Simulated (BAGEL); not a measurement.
**UHF/6-31G(d) (density fitting with qzvpp-jkfit, spherical functions) run of CH4F2NSi (SMILES [CH2][Si](N)(F)F)**

What is the vertical doublet–quartet gap of CH4F2NSi at UHF/6-31G* (density fitting with qzvpp-jkfit, spherical functions)? 

The calculation is run with BAGEL 1.2.2.

**1. The structure to begin with**

CH4F2NSi: 9 atoms, total charge 0, spin state doublet. SMILES: `[CH2][Si](N)(F)F`. The coordinates come from a PBE0-D4/def2-TZVP relaxation. This is one conformer, not always the lowest.

Bond lengths: C1–Si2 1.823 Å, Si2–N3 1.688 Å, Si2–F4 1.594 Å, Si2–F5 1.591 Å, C1–H6 1.085 Å, C1–H7 1.085 Å, N3–H8 1.006 Å, N3–H9 1.007 Å. Some angles: C1–Si2–N3 112.1°, C1–Si2–F4 106.9°, C1–Si2–F5 113.0°, N3–Si2–F4 114.7°, N3–Si2–F5 105.8°, F4–Si2–F5 104.2°, Si2–C1–H6 122.3°, Si2–C1–H7 122.4°, Si2–N3–H8 121.8°, Si2–N3–H9 121.2°.

**2. A single-point energy at UHF/6-31G(d) (density fitting with qzvpp-jkfit, spherical functions)**

The input, input.json:

```json
{ "bagel" : [

{
  "title" : "molecule",
  "basis" : "6-31gs.json",
  "df_basis" : "qzvpp-jkfit",
  "angstrom" : true,
  "geometry" : [
    { "atom" : "C", "xyz" : [   -0.763100,    1.160900,   -0.667300 ] },
    { "atom" : "Si", "xyz" : [    0.513100,   -0.062600,   -0.222300 ] },
    { "atom" : "N", "xyz" : [    0.040900,   -1.027100,    1.079700 ] },
    { "atom" : "F", "xyz" : [    0.867500,   -0.865400,   -1.552600 ] },
    { "atom" : "F", "xyz" : [    1.891100,    0.605000,    0.209000 ] },
    { "atom" : "H", "xyz" : [   -1.341000,    1.694200,    0.079700 ] },
    { "atom" : "H", "xyz" : [   -0.975600,    1.430100,   -1.696400 ] },
    { "atom" : "H", "xyz" : [   -0.863600,   -1.465700,    1.112900 ] },
    { "atom" : "H", "xyz" : [    0.719500,   -1.515700,    1.640200 ] }
  ]
},
{ "title" : "uhf", "nopen" : 1 },
{ "title" : "print", "file" : "orbitals.molden", "orbitals" : true }

]}
```

The basis set 6-31G* is read from a file made from the Basis Set Exchange's data (not shown).

Command:

```bash
$ BAGEL_NUM_THREADS=1 BAGEL input.json > input.out
```

Output:

```text
* using 1 threads per process

  ===============================================================
  ===============================================================

  *** Geometry ***

  { "atom" : "C", "xyz" : [     -1.442050,      2.193783,     -1.261014 ] },
  { "atom" : "Si", "xyz" : [      0.969618,     -0.118297,     -0.420086 ] },
  { "atom" : "N", "xyz" : [      0.077290,     -1.940938,      2.040337 ] },
  { "atom" : "F", "xyz" : [      1.639337,     -1.635369,     -2.933989 ] },
  { "atom" : "F", "xyz" : [      3.573661,      1.143284,      0.394953 ] },
  { "atom" : "H", "xyz" : [     -2.534123,      3.201574,      0.150611 ] },
  { "atom" : "H", "xyz" : [     -1.843617,      2.702497,     -3.205731 ] },
  { "atom" : "H", "xyz" : [     -1.631967,     -2.769772,      2.103076 ] },
  { "atom" : "H", "xyz" : [      1.359658,     -2.864258,      3.099529 ] },

  Number of auxiliary basis functions:      506

  Since a DF basis is specified, we compute 2- and 3-index integrals:
    o Being stored without compression. Storage requirement is 0.027 GB

  Number of basis functions:       82
  Number of electrons      :       49

    * METHOD: MOLECULE                             0.27

  *** Open-shell HF ***

  === Nuclear Repulsion ===
   250.6697114422

      * DIIS with orbital gradients will be used.

  === UHF iteration (6-31gs.json) ===
      0       -582.28235997          0.04677517           0.14
      1       -582.49042932          0.02649212           0.14
      2       -582.54789641          0.01508090           0.14
      3       -582.57576380          0.00071830           0.14
      4       -582.57597322          0.00025901           0.14
      5       -582.57601075          0.00006362           0.14
      6       -582.57603019          0.00003179           0.14
      7       -582.57603734          0.00001279           0.14
      8       -582.57603959          0.00000401           0.14
      9       -582.57603988          0.00000142           0.14
     10       -582.57603991          0.00000070           0.15
     11       -582.57603991          0.00000030           0.14
     12       -582.57603991          0.00000012           0.14
     13       -582.57603991          0.00000005           0.14
     14       -582.57603991          0.00000002           0.14
     15       -582.57603991          0.00000001           0.14
    * SCF iteration converged.

    * S^2 (UHF) is 0.7593

    * Permanent dipole moment:
           (    0.923839,     0.246284,    -0.476004) a.u.

    * METHOD: UHF                                  2.43

    * METHOD: PRINT                                0.02

  ===============================================================
```

It took 2.9 s on 1 thread of Arm Neoverse V1, shared host; peak memory 0.12 GiB.

**3. The quartet, same level**

The input, job.json:

```json
{ "bagel" : [

{
  "title" : "molecule",
  "basis" : "6-31gs.json",
  "df_basis" : "qzvpp-jkfit",
  "angstrom" : true,
  "geometry" : [
    { "atom" : "C", "xyz" : [      -0.763100,       1.160900,      -0.667300 ] },
    { "atom" : "Si", "xyz" : [       0.513100,      -0.062600,      -0.222300 ] },
    { "atom" : "N", "xyz" : [       0.040900,      -1.027100,       1.079700 ] },
    { "atom" : "F", "xyz" : [       0.867500,      -0.865400,      -1.552600 ] },
    { "atom" : "F", "xyz" : [       1.891100,       0.605000,       0.209000 ] },
    { "atom" : "H", "xyz" : [      -1.341000,       1.694200,       0.079700 ] },
    { "atom" : "H", "xyz" : [      -0.975600,       1.430100,      -1.696400 ] },
    { "atom" : "H", "xyz" : [      -0.863600,      -1.465700,       1.112900 ] },
    { "atom" : "H", "xyz" : [       0.719500,      -1.515700,       1.640200 ] }
  ]
},

{
  "title" : "uhf",
  "nopen" : 3
},

{
  "title" : "print",
  "file" : "orbitals.molden",
  "orbitals" : true
}

]}
```

The basis set 6-31G* is read from a file made from the Basis Set Exchange's data (not shown).

Command:

```bash
$ BAGEL_NUM_THREADS=1 BAGEL job.json > job.out
```

Output:

```text
* using 1 threads per process

  ===============================================================
  ===============================================================

  *** Geometry ***

  { "atom" : "C", "xyz" : [     -1.442050,      2.193783,     -1.261014 ] },
  { "atom" : "Si", "xyz" : [      0.969618,     -0.118297,     -0.420086 ] },
  { "atom" : "N", "xyz" : [      0.077290,     -1.940938,      2.040337 ] },
  { "atom" : "F", "xyz" : [      1.639337,     -1.635369,     -2.933989 ] },
  { "atom" : "F", "xyz" : [      3.573661,      1.143284,      0.394953 ] },
  { "atom" : "H", "xyz" : [     -2.534123,      3.201574,      0.150611 ] },
  { "atom" : "H", "xyz" : [     -1.843617,      2.702497,     -3.205731 ] },
  { "atom" : "H", "xyz" : [     -1.631967,     -2.769772,      2.103076 ] },
  { "atom" : "H", "xyz" : [      1.359658,     -2.864258,      3.099529 ] },

  Number of auxiliary basis functions:      506

  Since a DF basis is specified, we compute 2- and 3-index integrals:
    o Being stored without compression. Storage requirement is 0.027 GB

  Number of basis functions:       82
  Number of electrons      :       49

    * METHOD: MOLECULE                             0.28

  *** Open-shell HF ***

  === Nuclear Repulsion ===
   250.6697114422

      * DIIS with orbital gradients will be used.

  === UHF iteration (6-31gs.json) ===
      0       -581.86535886          0.04553421           0.14
      1       -582.08487429          0.03357031           0.14
      2       -582.21225931          0.02008090           0.14
      3       -582.28550880          0.00405135           0.14
      4       -582.30640579          0.00207461           0.14
      5       -582.31015704          0.00129616           0.14
      6       -582.31194838          0.00071573           0.14
      7       -582.31272004          0.00029386           0.14
      8       -582.31280223          0.00009120           0.14
      9       -582.31281122          0.00004750           0.14
     10       -582.31281509          0.00002819           0.14
     11       -582.31281705          0.00001994           0.14
     12       -582.31281838          0.00001419           0.14
     13       -582.31281921          0.00001004           0.14
     14       -582.31281972          0.00000652           0.14
     15       -582.31281994          0.00000384           0.13
     16       -582.31282001          0.00000203           0.13
     17       -582.31282002          0.00000109           0.13
     18       -582.31282003          0.00000064           0.14
     19       -582.31282003          0.00000043           0.14
     20       -582.31282003          0.00000028           0.14
     21       -582.31282003          0.00000020           0.15
     22       -582.31282003          0.00000016           0.17
     23       -582.31282003          0.00000013           0.15
     24       -582.31282003          0.00000009           0.15
     25       -582.31282003          0.00000006           0.15
     26       -582.31282003          0.00000003           0.15
     27       -582.31282003          0.00000002           0.15
     28       -582.31282003          0.00000001           0.15
     29       -582.31282003          0.00000001           0.15
    * SCF iteration converged.

    * S^2 (UHF) is 3.7660

    * Permanent dipole moment:
           (    0.672744,    -0.440112,    -0.194186) a.u.

    * METHOD: UHF                                  4.47

    * METHOD: PRINT                                0.02

  ===============================================================
```

Wall time 5.1 s (1 thread of Arm Neoverse V1, shared host); peak memory 0.12 GiB.

**4. Outcome**

At UHF/6-31G* (density fitting with qzvpp-jkfit, spherical functions):

| quantity | value |
| --- | --- |
| doublet: total energy | -582.57604 Eh |
| doublet: dipole moment | 2.71 D |
| doublet: ⟨S²⟩ | 0.759 |
| quartet: total energy | -582.31282 Eh |
| quartet: dipole moment | 2.10 D |
| quartet: ⟨S²⟩ | 3.766 |
| vertical energy of the quartet above the doublet | 7.163 eV |

What this shows: At this shape the quartet lies 7.16 eV (165 kcal/mol) above the doublet.
